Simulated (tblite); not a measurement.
# C2H6Cl2Te (SMILES C[Te](C)(Cl)Cl) at GFN2-xTB

Aim: the solvation energy at fixed shape (GBSA, methanol) of C2H6Cl2Te at GFN2-xTB, from 2 runs. 

The calculation is run with tblite 0.8.0.

4 further runs of the same task are left out: 4 set aside as unsound or not needed.

### 1 The molecule

The species is C2H6Cl2Te (11 atoms), meant as a singlet with charge 0. SMILES: `C[Te](C)(Cl)Cl`. Geometry: a GFN2-xTB relaxation, a rough one for these elements and not checked as a minimum.

Bond lengths: Te1–Cl2 2.475 Å, Te1–Cl3 2.478 Å, Te1–C4 2.131 Å, Te1–C8 2.131 Å, C4–H5 1.083 Å, C4–H6 1.083 Å, C4–H7 1.083 Å, C8–H9 1.083 Å, C8–H10 1.083 Å, C8–H11 1.083 Å. Some angles: Cl2–Te1–Cl3 170.9°, Cl2–Te1–C4 87.3°, Cl2–Te1–C8 86.6°, Cl3–Te1–C4 86.6°, Cl3–Te1–C8 87.3°, C4–Te1–C8 96.2°, Te1–C4–H5 107.8°, Te1–C4–H6 108.7°, Te1–C4–H7 108.5°, Te1–C8–H9 108.0°.

### 2 A calculation of the kind “dissociation” at GFN2-xTB

Contents of script.py:

```python
import json
import numpy as np
from tblite.interface import Calculator

symbols = ["Te", "Cl", "Cl", "C", "H", "H", "H", "C", "H", "H", "H"]
numbers = np.array([52, 17, 17, 6, 1, 1, 1, 6, 1, 1, 1])
positions = np.array([  # bohr
    [-1.371110, -1.785130, 0.031729],
    [-1.136992, -1.416217, 4.687900],
    [-1.153810, -1.562161, -4.640846],
    [2.643821, -1.477520, -0.003080],
    [3.415548, -3.366018, -0.177048],
    [3.251652, -0.628107, 1.757275],
    [3.194903, -0.348125, -1.619193],
    [-2.110087, 2.172713, -0.007275],
    [-4.132548, 2.440487, 0.165408],
    [-1.447001, 2.943192, -1.783826],
    [-1.154358, 3.026888, 1.588920],
])

def run(atoms, charge, uhf):
    calculator = Calculator("GFN2-xTB", numbers[atoms], positions[atoms], charge=charge, uhf=uhf)
    calculator.set("verbosity", 0)
    calculator.add("spin-polarization", 1.0)
    return calculator.singlepoint()

res = run(list(range(len(numbers))), 0, 0)
a, b = [0, 1, 2, 3, 4, 5, 6, 7, 9, 10], [8]  # atoms on either side of the bond
channels = [[0, 1, 0, 1], [1, 0, -1, 0]]  # charge and unpaired electrons of a, then of b
print(f"whole molecule: E = {res.get('energy'):.8f} Eh")
print("fragment a:", " ".join(symbols[i] for i in a), "  fragment b:", " ".join(symbols[i] for i in b))
de = []
for qa, na, qb, nb in channels:
    ea, eb = run(a, qa, na).get("energy"), run(b, qb, nb).get("energy")
    de.append(float(ea + eb - res.get("energy")))
    print(f"a({qa:+d}, {na}) + b({qb:+d}, {nb}): E(a) = {ea:.6f}, E(b) = {eb:.6f} Eh, snapping energy {de[-1] * 627.5095:.3f} kcal/mol")
out = {k: np.asarray(res.get(k)).tolist() for k in ("energy", "gradient", "charges", "dipole", "orbital-energies", "orbital-occupations")}
out.update(symbols=symbols, positions=(positions * 0.529177210903).tolist(), snap=de)
json.dump(out, open("results.json", "w"))
```

Run with:

```
$ python script.py
```

The log of the run:

```text
whole molecule: E = -19.57664090 Eh
fragment a: Te Cl Cl C H H H C H H   fragment b: H
a(+0, 1) + b(+0, 1): E(a) = -18.976123, E(b) = -0.429295 Eh, snapping energy 107.444 kcal/mol
a(+1, 0) + b(-1, 0): E(a) = -18.471443, E(b) = -0.610747 Eh, snapping energy 310.273 kcal/mol
```

It took 0.52 s on 1 thread of Intel Xeon at 2.50GHz (Skylake/Cascade Lake), shared host; peak memory 0.069 GiB.

### 3 A calculation of the kind “dissociation” at GFN2-xTB (GBSA methanol)

Contents of geom.xyz:

```xyz
11

Te    -0.725560    -0.944650     0.016790
Cl    -0.601670    -0.749430     2.480730
Cl    -0.610570    -0.826660    -2.455830
C      1.399050    -0.781870    -0.001630
H      1.807430    -1.781220    -0.093690
H      1.720700    -0.332380     0.929910
H      1.690670    -0.184220    -0.856840
C     -1.116610     1.149750    -0.003850
H     -2.186850     1.291450     0.087530
H     -0.765720     1.557470    -0.943960
H     -0.610860     1.601760     0.840820
```

Contents of run.py:

```python
# GFN2-xTB bond snapping energies
import json
import numpy as np
from tblite.interface import Calculator
from tblite.interface import symbols_to_numbers

symbols = list(map(str, np.loadtxt("geom.xyz", skiprows=2, usecols=0, dtype=str, ndmin=1)))
numbers = np.array(symbols_to_numbers(symbols))
positions = np.loadtxt("geom.xyz", skiprows=2, usecols=(1, 2, 3), ndmin=2) / 0.52917721

def run(atoms, charge, uhf):
    calculator = Calculator("GFN2-xTB", numbers[atoms], positions[atoms], charge=charge, uhf=uhf)
    calculator.set("verbosity", 0)
    calculator.add("spin-polarization", 1.0)
    calculator.add("gbsa-solvation", "methanol")
    return calculator.singlepoint()

res = run(list(range(len(numbers))), 0, 0)
a, b = [0, 1, 2, 3, 5, 6, 7, 8, 9, 10], [4]  # atoms on either side of the bond
channels = [[0, 1, 0, 1], [1, 0, -1, 0]]  # charge and unpaired electrons of a, then of b
print(f"whole molecule: E = {res.get('energy'):.8f} Eh")
print("fragment a:", " ".join(symbols[i] for i in a), "  fragment b:", " ".join(symbols[i] for i in b))
de = []
for qa, na, qb, nb in channels:
    ea, eb = run(a, qa, na).get("energy"), run(b, qb, nb).get("energy")
    de.append(float(ea + eb - res.get("energy")))
    print(f"a({qa:+d}, {na}) + b({qb:+d}, {nb}): E(a) = {ea:.6f}, E(b) = {eb:.6f} Eh, snapping energy {de[-1] * 2625.4996:.3f} kJ/mol")
out = {k: np.asarray(res.get(k)).tolist() for k in ("energy", "gradient", "charges", "dipole", "orbital-energies", "orbital-occupations")}
out.update(symbols=symbols, positions=(positions * 0.529177210903).tolist(), snap=de)
json.dump(out, open("results.json", "w"))
```

Run with:

```
$ python run.py
```

The log of the run:

```text
whole molecule: E = -19.59186832 Eh
fragment a: Te Cl Cl C H H C H H H   fragment b: H
a(+0, 1) + b(+0, 1): E(a) = -18.990669, E(b) = -0.427715 Eh, snapping energy 455.484 kJ/mol
a(+1, 0) + b(-1, 0): E(a) = -18.562551, E(b) = -0.819898 Eh, snapping energy 549.830 kJ/mol
```

Wall time 0.67 s (1 thread of Intel Xeon at 2.50GHz (Skylake/Cascade Lake), shared host); peak memory 0.069 GiB.

### 4 What came out

Level: GFN2-xTB.

| quantity | value |
| --- | --- |
| gas phase: total energy | -19.57664 Eh |
| gas phase: dipole moment | 1.48 D |
| gas phase: HOMO energy | -10.97 eV |
| gas phase: LUMO energy | -6.63 eV |
| gas phase: HOMO–LUMO gap | 4.34 eV |
| gas phase: largest force on an atom | 0.028 eV/Å |
| GBSA, methanol: total energy | -19.59187 Eh |
| GBSA, methanol: dipole moment | 1.86 D |
| GBSA, methanol: HOMO energy | -11.06 eV |
| GBSA, methanol: LUMO energy | -6.35 eV |
| GBSA, methanol: HOMO–LUMO gap | 4.71 eV |
| GBSA, methanol: largest force on an atom | 0.222 eV/Å |
| energy change from gas to solvent at fixed shape | -0.414 eV |

The solvent model (GBSA, methanol) lowers the energy by 0.41 eV (−9.6 kcal/mol) at the same shape. Mulliken charges (GBSA, methanol) run from -0.36 on Cl3 to +0.26 on Te1.
